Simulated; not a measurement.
# Si2Br3: one candidate of a structure search, part 2 of 2

Where does this trial cell of Si2Br3 go when cell and atoms are let free?

DFT PBE, scalar-relativistic, plane waves, PAW. The steps go on from the part before.

## 4. Final relaxation

The end of the coarse run is made exact in the group found at a tolerance of 0.06 Å and reduced to its primitive cell.

Contents of input.yaml:

```yaml
crystal:
  lattice:
    - [5.3135492417, 0.0, 0.0]
    - [-2.6567746208, 4.6016686275, 0.0]
    - [0.0, 0.0, 7.4420635063]
  atoms:
    - { symbol: Si, position: [0.0, 0.0, 0.6548824667] }
    - { symbol: Si, position: [0.0, 0.0, 0.3451175333] }
    - { symbol: Br, position: [0.3333333333, 0.6666666667, 0.5] }
    - { symbol: Br, position: [0.6666666667, 0.3333333333, 0.5] }
    - { symbol: Br, position: [0.0, 0.0, 0.0] }
basis:
  ecutwfc: 420
kpoints:
  mp_grid: { grid: [12, 12, 6] }
hamiltonian:
  xc: pbe
scf:
  occupations: { method: gaussian, width: 0.1 }
output:
  forces: true
  stress: true
  eigenvalues: true
relax:
  adjacent_minimum: "off"
  f_tol: 0.01
  max_steps: 80
  cell: { stress_tol: 0.05 }
```

The run is started by

```
> dft run input.yaml --threads 1 --pin off --max-ram 2560MiB --backend cpu --events-out ev --progress --plain --runs-dir out
```

Log, cut to the lines that bear on the results:

```text
Warning: RAYON_NUM_THREADS=1 ignored (pool sized by the plan → 1); use --threads N
[...]
Pseudopotentials: kind: paw
Pseudopotential: Si, paw, valence charge 4, recommended cutoff 420 eV (normal), Si.paw
Pseudopotential: Br, paw, valence charge 7, recommended cutoff 420 eV (normal), Br.paw
Functional definition: PBE
[...]
Crystal: 5 atoms, lattice volume = 181.967 Å³
Basis set: ecut = 420 eV, 3583 PW (Γ), exchange–correlation on 72×72×100 points (8 copies of the dense FFT grid, shifted against one another)
Bands: 20, of which v1, the nominal top of the filled ones, is band 15 counted from 1 (14 counted from 0)
Symmetry: 24 space group operations
Space group: P6/mmm (ITA 191), of the structure as read, at distance tolerance 5.7e-5 Å
k-points: 76 of 864
[...]
SCF iter   1: F=—  HF=-9619.157549 eV  |F-HF|=—  |Δ(HF+E_count)|=         —  Δρ=4.52e-3  dr2=5.47e-2  ethr=1.77e-3  ⟨swp⟩=9.2  Hψ=10099  notcnv=0
[...]
  k-point 0: bands = ["-13.5300", "-13.2945", "-11.7499", "-6.1766", "-5.3441", "-2.0193", "-2.0193", "-1.4149", "-1.3751", "-1.3751", "-0.5226", "-0.5226", "0.4581", "1.1888", "1.4327", "3.4339", "3.4339", "4.2517", "4.2517", "5.9409"]
[...]
--- Relaxed structure (3 steps of the walk, 3 accepted, 1 SCFs on fresh bases) ---
  F+E_penalty+E_count = -9619.14745659 eV   max|allowed force component| = 8.140e-3 eV/Å   (the final SCF, on the basis selected at the relaxed cell)
  cell:  # Å, volume = 181.6358 Å³
    - [5.311657854458939, -2.8857408530928087e-11, 0.0]
    - [-2.655828927204478, 4.6000306381870155, 0.0]
    - [0.0, 0.0, 7.433796013596008]
  atoms:
    - { symbol: Si, position: [1.411422077440285e-36, 4.594005374186628e-35, 0.6547403676572416] }
    - { symbol: Si, position: [5.654277945686023e-36, 5.291553046663518e-35, 0.34525963234275864] }
    - { symbol: Br, position: [0.33333333333333337, 0.666666666666667, 0.5000000000000002] }
    - { symbol: Br, position: [0.6666666666666667, 0.3333333333333334, 0.5000000000000002] }
    - { symbol: Br, position: [-6.40649846293304e-35, 4.4686647763861324e-36, 0.0] }
```

Run time: 2.4 min. Hardware: 1 thread of Intel Xeon at 2.50GHz (Skylake/Cascade Lake), shared host; peak memory 0.57 GiB.

The steps of the relaxation:

| step | E - E(step 1) (eV/cell) | largest force component (eV/Å) | pressure (GPa) | volume (Å³) |
| --- | --- | --- | --- | --- |
| 1 | 0.0000 | 0.0163 | -0.04 | 181.97 |
| 2 | -0.0001 | 0.0119 | -0.02 | 181.75 |
| 3 | -0.0001 | 0.0081 | 0.00 | 181.64 |
| 4 | -0.0001 | 0.0081 | 0.00 | 181.64 |

Step 1 is the start. Step 4 repeats the geometry before it on a plane-wave basis chosen anew for that cell, so its energy need not be comparable with the rows above.

|  | before | after | change |
| --- | --- | --- | --- |
| a (Å) | 5.314 | 5.312 | 0.0 % |
| b (Å) | 5.314 | 5.312 | 0.0 % |
| c (Å) | 7.442 | 7.434 | -0.1 % |
| volume (Å³/atom) | 36.39 | 36.33 | -0.2 % |
| shortest distance (Å) | 2.305 | 2.301 | -0.2 % |
| space group (0.01 Å) | P6/mmm | P6/mmm | same |

The run keeps the 24 symmetry operations of the start, so it could not have lowered the symmetry.

## 5. Changed: ecutrho_ratio 9

input.yaml: that of step 4 with these lines changed.

```diff
@@ -13,2 +13,3 @@
   ecutwfc: 420
+  ecutrho_ratio: 9
 kpoints:
@@ -21,4 +22,4 @@
   forces: true
+  eigenvalues: true
   stress: true
-  eigenvalues: true
 relax:
```

The run is started by

```
> dft run input.yaml --threads 1 --pin off --max-ram 2560MiB --backend cpu --events-out ev --progress --plain --runs-dir out
```

Log, cut to the lines that bear on the results:

```text
Warning: RAYON_NUM_THREADS=1 ignored (pool sized by the plan → 1); use --threads N
[...]
Pseudopotentials: kind: paw
Pseudopotential: Si, paw, valence charge 4, recommended cutoff 420 eV (normal), Si.paw
Pseudopotential: Br, paw, valence charge 7, recommended cutoff 420 eV (normal), Br.paw
Functional definition: PBE
[...]
Crystal: 5 atoms, lattice volume = 181.967 Å³
Basis set: ecut = 420 eV, 3583 PW (Γ), exchange–correlation on 108×108×150 points (8 copies of the dense FFT grid, shifted against one another)
Bands: 20, of which v1, the nominal top of the filled ones, is band 15 counted from 1 (14 counted from 0)
Symmetry: 24 space group operations
Space group: P6/mmm (ITA 191), of the structure as read, at distance tolerance 5.7e-5 Å
k-points: 76 of 864
[...]
SCF iter   1: F=—  HF=-9619.157237 eV  |F-HF|=—  |Δ(HF+E_count)|=         —  Δρ=4.53e-3  dr2=5.46e-2  ethr=1.77e-3  ⟨swp⟩=9.1  Hψ=10076  notcnv=0
[...]
  k-point 0: bands = ["-13.5300", "-13.2945", "-11.7499", "-6.1766", "-5.3441", "-2.0193", "-2.0193", "-1.4149", "-1.3751", "-1.3751", "-0.5227", "-0.5227", "0.4581", "1.1888", "1.4327", "3.4339", "3.4339", "4.2517", "4.2517", "5.9408"]
[...]
--- Relaxed structure (3 steps of the walk, 3 accepted, 1 SCFs on fresh bases) ---
  F+E_penalty+E_count = -9619.14745712 eV   max|allowed force component| = 8.156e-3 eV/Å   (the final SCF, on the basis selected at the relaxed cell)
  cell:  # Å, volume = 181.6362 Å³
    - [5.311661246213854, -2.8857426958862536e-11, 0.0]
    - [-2.6558306230819357, 4.600033575532936, 0.0]
    - [0.0, 0.0, 7.433804458183639]
  atoms:
    - { symbol: Si, position: [5.723886608865962e-37, 6.539509429481777e-37, 0.6547402576863858] }
    - { symbol: Si, position: [3.134217220323759e-38, 3.2697547147248887e-37, 0.34525974231361417] }
    - { symbol: Br, position: [0.3333333333333333, 0.6666666666666667, 0.49999999999999994] }
    - { symbol: Br, position: [0.6666666666666667, 0.33333333333333337, 0.49999999999999994] }
    - { symbol: Br, position: [-4.990148113274797e-37, -5.449591191236243e-37, 0.0] }
```

It took 2.4 min on 1 thread of Intel Xeon at 2.50GHz (Skylake/Cascade Lake), shared host; peak memory 0.71 GiB.

```csv
run,ending,energy change,pressure (GPa),gap (eV),force (eV/Å),cycles,time
step 4,converged,0,0.0,0.00,0.01,-,2.4 min
variant,converged,0.0 meV/atom,0.0,0.00,0.01,-,2.4 min
```

Changing the numerical grids leaves the energy as it was (0.0 meV/atom).

## 6. Outcome

The summary covers parts 1 to 2. Changes of volume or cell count from the first structure of part 1.

| quantity | value |
| --- | --- |
| symmetry at the end (tolerance 0.05 Å) | space group P6/mmm (No. 191) |
| conventional cell | a = 5.312 Å, b = 5.312 Å, c = 7.434 Å, α = 90.00°, β = 90.00°, γ = 120.00° |
| volume | 36.33 Å³/atom |
| energy over the elements | +0.41 eV/atom |
| gap on the mesh | none (metal) |

What this shows: The space group P6/mmm (No. 191) is kept, and the volume per atom grows by 33.0 % from the first guess. With a positive formation energy it can't be a ground state. No finished test with a distortion of lower symmetry is shown, so the end may be a saddle point. The final runs have no spin polarisation, so no magnetic state was tried and one may lie lower.
